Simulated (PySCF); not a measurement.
# C6H11Ga: runs on many settings

Which settings matter for C6H11Ga (`C=C[C@@H]1C[CH2][GaH][CH2]1`)?

Programs: PySCF 2.14.0, with density-fitted response routines of our own. Each step states its level of theory. These are calculated values for one molecule in the gas phase, unless marked as measured. Atoms count from 0, in the outputs and in this text.

1 further run of the same task is left out (it didn't finish). Runs told in other sessions of the task aren't counted.

**1. The starting structure**

18 atoms, charge 0, multiplicity 1; geometry from: GFN2-xTB.

Bonds of the start (Å): C0–C1 1.33, C1–C2 1.50, C2–C3 1.56, C3–C4 1.54, C4–Ga5 2.05, Ga5–C6 2.04, C6–C2 1.53, C0–H7 1.08, C0–H8 1.08, C1–H9 1.08, C2–H10 1.10, C3–H11 1.09, C3–H12 1.09, C4–H13 1.09, C4–H14 1.09, Ga5–H15 1.60, C6–H16 1.09, C6–H17 1.09.

**2. J couplings: OLYP/pcSseg-1**

Job settings and geometry (Å):

```
{"job": {"kind": "j", "xc": "OLYP", "basis": "pcSseg-1"}, "charge": 0, "multiplicity": 1}
C     -1.890537     0.688099     0.724030
C     -1.433188    -0.337098     0.019357
C     -0.297535    -0.313678    -0.954568
C      0.806723    -1.255118    -0.391155
C      1.294273    -0.782924     0.986372
Ga     1.051993     1.234849     0.731511
C      0.289450     1.086379    -1.159197
H     -2.694762     0.568403     1.432998
H     -1.555291     1.707365     0.567034
H     -1.863027    -1.320524     0.175601
H     -0.644768    -0.744168    -1.902748
H      1.640575    -1.242570    -1.098706
H      0.419969    -2.276836    -0.350791
H      2.307671    -1.144530     1.178237
H      0.654867    -1.188283     1.777453
H      1.357324     2.486816     1.684392
H      1.030565     1.044993    -1.964061
H     -0.483060     1.795143    -1.467417
```

Method: OLYP/pcSseg-1 indirect spin-spin coupling, non-relativistic, gas phase.

The run is started by

```console
$ OMP_NUM_THREADS=1 python probes_run.py task.json out
```

The driver reads the jobs from task.json and runs them one after another.

Standard output:

```text
coarse grid: 65688 points
cycle   1  E = -2160.0694686699  dE = -2.410e-02  |g| = 1.193e+00  |ddm| = 3.981e+00
cycle   2  E = -2159.5839064869  dE =  4.856e-01  |g| = 1.889e+00  |ddm| = 2.551e+00
cycle   3  E = -2160.2522503438  dE = -6.683e-01  |g| = 2.711e-01  |ddm| = 2.011e+00
cycle   4  E = -2160.2686148782  dE = -1.636e-02  |g| = 1.657e-01  |ddm| = 4.391e-01
cycle   5  E = -2160.2748374503  dE = -6.223e-03  |g| = 5.014e-02  |ddm| = 1.641e-01
cycle   6  E = -2160.2754986857  dE = -6.612e-04  |g| = 1.479e-02  |ddm| = 5.297e-02
cycle   7  E = -2160.2755470055  dE = -4.832e-05  |g| = 1.852e-03  |ddm| = 1.808e-02
cycle   8  E = -2160.2755482155  dE = -1.210e-06  |g| = 7.470e-04  |ddm| = 4.015e-03
final grid: 139632 points
cycle   9  E = -2160.2755125036  dE = -3.037e-08  |g| = 1.063e-03  |ddm| = 4.394e-03
cycle  10  E = -2160.2755118893  dE =  6.143e-07  |g| = 1.854e-03  |ddm| = 3.245e-03
cycle  11  E = -2160.2755127897  dE = -9.004e-07  |g| = 2.685e-04  |ddm| = 2.076e-03
cycle  12  E = -2160.2755128073  dE = -1.763e-08  |g| = 6.064e-05  |ddm| = 2.574e-04
cycle  13  E = -2160.2755128084  dE = -1.072e-09  |g| = 1.274e-05  |ddm| = 7.984e-05
cycle  14  E = -2160.2755128084  dE = -3.365e-11  |g| = 4.813e-06  |ddm| = 1.881e-05
converged SCF energy = -2160.2755128084

Indirect spin-spin couplings (Hz)
  i      j    bonds     total        FC       PSO       DSO        SD
  0 C    1 C    1     87.332    95.824    -8.704     0.213         -
  0 C    2 C    2     -1.077    -0.684    -0.404     0.010         -
  0 C    3 C    3      3.274     3.241     0.067    -0.034         -
  0 C    6 C    3      5.030     5.076    -0.101     0.055         -
  0 C    7 H    1    157.610   156.157     0.714     0.739         -
  0 C    8 H    1    151.997   150.314     0.736     0.948         -
  0 C    9 H    2     -1.364     0.214    -1.195    -0.384         -
  0 C   10 H    3      5.710     5.790     0.250    -0.330         -
  0 C   11 H    4      1.193     1.250     0.316    -0.373         -
  0 C   12 H    4     -0.155    -0.141     0.209    -0.222         -
  0 C   13 H    5      0.415     0.506     0.240    -0.331         -
  0 C   14 H    5      0.741     0.645    -0.078     0.174         -
  0 C   15 H    5      0.722     0.898     0.002    -0.178         -
  0 C   16 H    4      1.800     1.905     0.243    -0.348         -
  0 C   17 H    4      0.401     0.383    -0.256     0.274         -
  1 C    2 C    1     50.261    51.840    -1.893     0.313         -
  1 C    3 C    2     -2.722    -2.595    -0.216     0.088         -
  1 C    4 C    3      1.501     1.467    -0.045     0.079         -
  1 C    6 C    2      0.843     1.009    -0.237     0.070         -
  1 C    7 H    2     -2.571    -0.873    -1.310    -0.387         -
  1 C    8 H    2     -1.528     0.206    -1.466    -0.269         -
  1 C    9 H    1    150.038   148.859     0.150     1.029         -
  1 C   10 H    2     -5.391    -5.296    -0.178     0.083         -
  1 C   11 H    3      7.306     7.322     0.312    -0.328         -
  1 C   12 H    3      2.431     2.389    -0.167     0.209         -
  1 C   13 H    4      0.244     0.245     0.280    -0.282         -
  1 C   16 H    3      9.365     9.474     0.234    -0.343         -
  1 C   17 H    3      1.292     1.371    -0.246     0.166         -
  2 C    3 C    1     39.445    39.494    -0.359     0.310         -
  2 C    4 C    2      0.949     0.956    -0.088     0.082         -
  2 C    6 C    1     39.298    39.850    -0.882     0.331         -
  2 C    7 H    3      7.814     7.954     0.226    -0.366         -
  2 C    8 H    3      3.667     3.681    -0.153     0.139         -
  2 C    9 H    2      2.225     2.399    -0.188     0.014         -
  2 C   10 H    1    142.532   140.473     0.799     1.260         -
  2 C   11 H    2     -2.509    -2.644    -0.054     0.189         -
  2 C   12 H    2     -0.385    -0.487    -0.016     0.119         -
  2 C   13 H    3      7.795     7.829     0.271    -0.305         -
  2 C   14 H    3     -0.071    -0.143     0.048     0.024         -
  2 C   15 H    3      2.625     3.269     0.175    -0.819         -
  2 C   16 H    2     -2.213    -2.293    -0.095     0.175         -
  2 C   17 H    2     -1.424    -1.602     0.037     0.142         -
  3 C    4 C    1     39.540    39.801    -0.549     0.289         -
  3 C    6 C    2      1.451     1.576    -0.205     0.080         -
  3 C    7 H    4     -1.378    -1.349     0.218    -0.246         -
  3 C    8 H    4     -1.359    -1.331     0.190    -0.218         -
  3 C    9 H    3      2.295     2.208    -0.097     0.184         -
  3 C   10 H    2     -4.307    -4.355    -0.047     0.095         -
  3 C   11 H    1    141.881   139.877     0.906     1.098         -
  3 C   12 H    1    138.461   136.514     0.907     1.040         -
  3 C   13 H    2     -1.177    -1.261     0.045     0.039         -
  3 C   14 H    2     -2.783    -2.863     0.001     0.079         -
  3 C   15 H    3      3.315     3.951     0.196    -0.831         -
  3 C   16 H    3      1.286     1.183    -0.067     0.170         -
  3 C   17 H    3      8.740     8.780     0.317    -0.357         -
  4 C    6 C    2      8.524     8.652    -0.119    -0.009         -
  4 C    8 H    5     -0.211    -0.085     0.072    -0.199         -
  4 C   10 H    3      4.830     4.854     0.307    -0.331         -
  4 C   11 H    2     -2.090    -2.244     0.051     0.103         -
  4 C   12 H    2     -3.080    -3.207     0.099     0.028         -
  4 C   13 H    1    140.245   137.705     1.439     1.101         -
  4 C   14 H    1    140.234   137.707     1.362     1.165         -
  4 C   15 H    2     20.387    21.253     0.014    -0.880         -
  4 C   16 H    3     -0.856    -0.774     0.076    -0.157         -
  4 C   17 H    3      1.882     2.101     0.247    -0.467         -
  6 C    7 H    4      0.845     0.855     0.269    -0.278         -
  6 C    8 H    4      0.183    -0.119    -0.239     0.541         -
  6 C    9 H    3      4.681     4.727     0.301    -0.347         -
  6 C   10 H    2     -3.025    -3.119     0.023     0.071         -
  6 C   11 H    3      2.378     2.163    -0.062     0.277         -
  6 C   12 H    3      5.363     5.391     0.303    -0.332         -
  6 C   13 H    3      0.370     0.548     0.161    -0.339         -
  6 C   14 H    3      0.351     0.507     0.197    -0.354         -
  6 C   15 H    2     19.793    20.679    -0.002    -0.884         -
  6 C   16 H    1    140.667   138.049     1.436     1.182         -
  6 C   17 H    1    142.459   139.986     1.290     1.183         -
  7 H    8 H    2     -2.315    -2.713     3.080    -2.682         -
  7 H    9 H    3      8.445     8.697     0.044    -0.296         -
  7 H   10 H    4     -2.294    -2.112     1.312    -1.494         -
  7 H   11 H    5     -0.165     0.108     1.221    -1.495         -
  7 H   13 H    6     -0.218     0.067     0.904    -1.189         -
  7 H   15 H    6     -0.400    -0.042     0.404    -0.762         -
  7 H   16 H    5     -0.404    -0.074     1.339    -1.670         -
  8 H    9 H    3     14.082    14.687     2.187    -2.791         -
  8 H   10 H    4     -2.338    -2.286     0.973    -1.026         -
  8 H   11 H    5     -0.468    -0.084     1.003    -1.387         -
  8 H   13 H    6     -0.546     0.183     0.935    -1.664         -
  8 H   14 H    6     -0.173    -0.046     0.271    -0.399         -
  8 H   15 H    6      0.196     0.375    -0.608     0.430         -
  8 H   16 H    5     -0.359    -0.261     0.886    -0.984         -
  8 H   17 H    5      0.409    -0.535    -2.051     2.995         -
  9 H   10 H    3      2.544     2.357     0.157     0.029         -
  9 H   11 H    4     -0.184    -0.133     1.276    -1.328         -
  9 H   12 H    4      0.309    -0.102    -1.292     1.703         -
  9 H   13 H    5     -0.222    -0.141     0.953    -1.034         -
  9 H   14 H    5      0.522     0.103    -0.742     1.162         -
  9 H   15 H    5     -1.031     0.021     0.870    -1.922         -
  9 H   16 H    4      0.504     0.668     1.503    -1.667         -
  9 H   17 H    4     -0.487    -0.367     1.245    -1.365         -
 10 H   11 H    3      2.807     2.551     0.051     0.205         -
 10 H   12 H    3      2.160     1.917    -0.111     0.354         -
 10 H   14 H    4     -0.541    -0.438     1.263    -1.367         -
 10 H   15 H    4      4.014     5.426     1.141    -2.553         -
 10 H   16 H    3      3.341     3.005    -0.064     0.400         -
 10 H   17 H    3      1.395     1.165     0.338    -0.109         -
 11 H   12 H    2    -11.911   -12.230     1.981    -1.662         -
 11 H   13 H    3      5.619     5.150    -0.243     0.712         -
 11 H   14 H    3      9.653     9.734     2.089    -2.170         -
 11 H   15 H    4     -1.947    -0.087     0.784    -2.644         -
 11 H   16 H    4      0.424    -0.234    -1.358     2.016         -
 12 H   13 H    3      0.521     0.416     0.805    -0.700         -
 12 H   14 H    3      6.293     5.918    -0.268     0.643         -
 12 H   15 H    4      2.276     3.687     1.062    -2.473         -
 12 H   17 H    4      1.203     1.381     1.523    -1.701         -
 13 H   14 H    2    -13.053   -13.869     2.245    -1.429         -
 13 H   15 H    3     -2.890    -1.517     0.550    -1.923         -
 13 H   16 H    4      0.264     0.496     0.518    -0.750         -
 13 H   17 H    4     -0.933    -0.212     1.303    -2.025         -
 14 H   15 H    3     -3.151    -1.705     0.495    -1.941         -
 14 H   16 H    4     -0.952    -0.418     1.268    -1.802         -
 14 H   17 H    4     -0.296     0.291     1.113    -1.700         -
 15 H   16 H    3     -2.866    -1.079     0.780    -2.568         -
 15 H   17 H    3     -2.729    -1.547     0.399    -1.581         -
 16 H   17 H    2    -12.625   -13.446     2.173    -1.353         -
```

Wall time 74 s (1 thread of Arm Neoverse N1, shared host); peak memory 0.72 GiB.

This basis has no tight s functions, so the Fermi-contact terms are rough.

Beyond four bonds or across contacts, the largest of 1 Hz or more: H9–H15 -1.0 Hz.

Couplings of 1 Hz or more over one to four bonds, nine at most for each number (isotopes 13C, 1H):

| pair | bonds | J (Hz) | Fermi contact (Hz) | dihedral (°) |
| --- | --- | --- | --- | --- |
| C0–H7 | 1 | 157.6 | 156.2 | – |
| C0–H8 | 1 | 152.0 | 150.3 | – |
| C1–H9 | 1 | 150.0 | 148.9 | – |
| C2–H10 | 1 | 142.5 | 140.5 | – |
| C6–H17 | 1 | 142.5 | 140.0 | – |
| C3–H11 | 1 | 141.9 | 139.9 | – |
| C6–H16 | 1 | 140.7 | 138.0 | – |
| C4–H13 | 1 | 140.2 | 137.7 | – |
| C4–H14 | 1 | 140.2 | 137.7 | – |
| C4–H15 | 2 | 20.4 | 21.3 | – |
| C6–H15 | 2 | 19.8 | 20.7 | – |
| H13–H14 | 2 | -13.1 | -13.9 | – |
| H16–H17 | 2 | -12.6 | -13.4 | – |
| H11–H12 | 2 | -11.9 | -12.2 | – |
| C4–C6 | 2 | 8.5 | 8.7 | – |
| C1–H10 | 2 | -5.4 | -5.3 | – |
| C3–H10 | 2 | -4.3 | -4.4 | – |
| C4–H12 | 2 | -3.1 | -3.2 | – |
| H8–H9 | 3 | 14.1 | 14.7 | -175 |
| H11–H14 | 3 | 9.7 | 9.7 | -155 |
| C1–H16 | 3 | 9.4 | 9.5 | -173 |
| C3–H17 | 3 | 8.7 | 8.8 | -175 |
| H7–H9 | 3 | 8.4 | 8.7 | -1 |
| C2–H7 | 3 | 7.8 | 8.0 | -178 |
| C2–H13 | 3 | 7.8 | 7.8 | -156 |
| C1–H11 | 3 | 7.3 | 7.3 | -180 |
| H12–H14 | 3 | 6.3 | 5.9 | -36 |
| H10–H15 | 4 | 4.0 | 5.4 | – |
| H8–H10 | 4 | -2.3 | -2.3 | – |
| H7–H10 | 4 | -2.3 | -2.1 | – |
| H12–H15 | 4 | 2.3 | 3.7 | – |
| H11–H15 | 4 | -1.9 | -0.1 | – |
| C0–H16 | 4 | 1.8 | 1.9 | – |
| C3–H7 | 4 | -1.4 | -1.3 | – |
| C3–H8 | 4 | -1.4 | -1.3 | – |
| H12–H17 | 4 | 1.2 | 1.4 | – |

The spin-dipole term was not solved, so all couplings lack that part.

The response was solved for the nuclei of C, H alone, so couplings that need other nuclei can be missing.

Quadrupole couplings from the field gradients of the same density:

| atom | isotope | eQq/h (MHz) | η |
| --- | --- | --- | --- |
| Ga5 | 69Ga | 145.7 | 0.15 |

(Part 1 of 2 ends here.)
